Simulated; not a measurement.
**AuCl2: a trial structure relaxed**

Where does AuCl2 go from the start given, MgGa2 type (P6_3/mmc, No. 194)?

Computed with an electronic-structure code (DFT PBE, scalar-relativistic, plane waves, PAW, unless a step's input says otherwise).

2 further runs of the same task are left out: 1 that didn't finish, 1 set aside as unsound or not needed.

## 1. The starting structure

Symmetry: P6_3/mmc, No. 194, hexagonal system. Conventional cell: a = 4.815 Å, b = 4.815 Å, c = 7.741 Å, α = 90.00°, β = 90.00°, γ = 120.00°. Au (site symmetry -6m2) has 12 Cl at 3.18 to 3.62 Å as nearest neighbours. Cl (site symmetry 3m) has 4 Cl at 2.89 to 3.10 Å and 6 Au at 3.18 to 3.62 Å as nearest neighbours.

As a file:

```cif
data_structure
_symmetry_space_group_name_H-M 'P6_3/mmc'
_symmetry_Int_Tables_number 194
_cell_length_a 4.8151
_cell_length_b 4.8151
_cell_length_c 7.7409
_cell_angle_alpha 90.000
_cell_angle_beta 90.000
_cell_angle_gamma 120.000
_cell_volume 155.43
loop_
_atom_site_label
_atom_site_type_symbol
_atom_site_symmetry_multiplicity
_atom_site_Wyckoff_symbol
_atom_site_fract_x
_atom_site_fract_y
_atom_site_fract_z
_atom_site_occupancy
Au1 Au 2 b 0.00000 0.00000 0.25000 1
Cl1 Cl 4 f 0.33333 0.66667 0.45000 1
```

## 2. Quick check of gap, pressure and forces

input.yaml reads:

```yaml
crystal:
  lattice:
    - [4.8150804384, 0.0, 0.0]
    - [-2.4075402192, 4.1699819809, 0.0]
    - [0.0, 0.0, 7.7409362235]
  atoms:
    - { symbol: Au, position: [0.0, 0.0, 0.25] }
    - { symbol: Au, position: [0.0, 0.0, 0.75] }
    - { symbol: Cl, position: [0.3333333333, 0.6666666667, 0.45] }
    - { symbol: Cl, position: [0.6666666667, 0.3333333333, 0.95] }
    - { symbol: Cl, position: [0.3333333333, 0.6666666667, 0.05] }
    - { symbol: Cl, position: [0.6666666667, 0.3333333333, 0.55] }
basis:
  ecutwfc: 420
kpoints:
  mp_grid: { grid: [6, 6, 4] }
hamiltonian:
  xc: pbe
scf:
  occupations: { method: gaussian, width: 0.1 }
  lower_state_search: "off"
output:
  forces: true
  stress: true
  eigenvalues: true
```

On the command line:

```sh
dft run input.yaml --threads 1 --pin off --max-ram 2560MiB --backend cpu --events-out ev --progress --plain --runs-dir out
```

What it wrote, cut to the lines that bear on the results:

```text
[...]
SCF converged after 7 iterations
Free energy (F): -30612.076921 eV
[...]
E sigma→0 (E₀):  -30612.050305 eV
Entropy (-TS):   -0.053232 eV (-8.872 meV/atom)
Fermi energy:    4.644809 eV
[...]
--- Forces (eV/Å), atoms counted from 1 ---
  atom   1  Au     0.00000000    -0.00000000     0.00000000
  atom   2  Au    -0.00000000     0.00000000    -0.00000000
  atom   3  Cl     0.00000000     0.00000000    -0.21469471
  atom   4  Cl     0.00000000    -0.00000000    -0.21469471
  atom   5  Cl    -0.00000000     0.00000000     0.21469471
  atom   6  Cl     0.00000000     0.00000000     0.21469471
[...]
--- Stress (GPa, compression-positive) ---
       -4.471259      -0.000000       0.000000
       -0.000000      -4.471259       0.000000
        0.000000       0.000000      -1.235806
  P = ⅓ Tr σ = -3.3928 GPa (-33.928 kbar)
--- Band table (eV; the first three rows and the last of 21) ---
[...]
```

Run time: 8.6 s. Hardware: 1 thread of Intel Xeon Platinum 8259CL at 2.50GHz (Skylake/Cascade Lake), shared host; peak memory 0.49 GiB.

The probe gives pressure -3.4 GPa, largest force 0.21 eV/Å, gap on this mesh none (metal). The gap decides the next run's mesh: 12×12×6 points.

(Continued in part 2 of 3.)
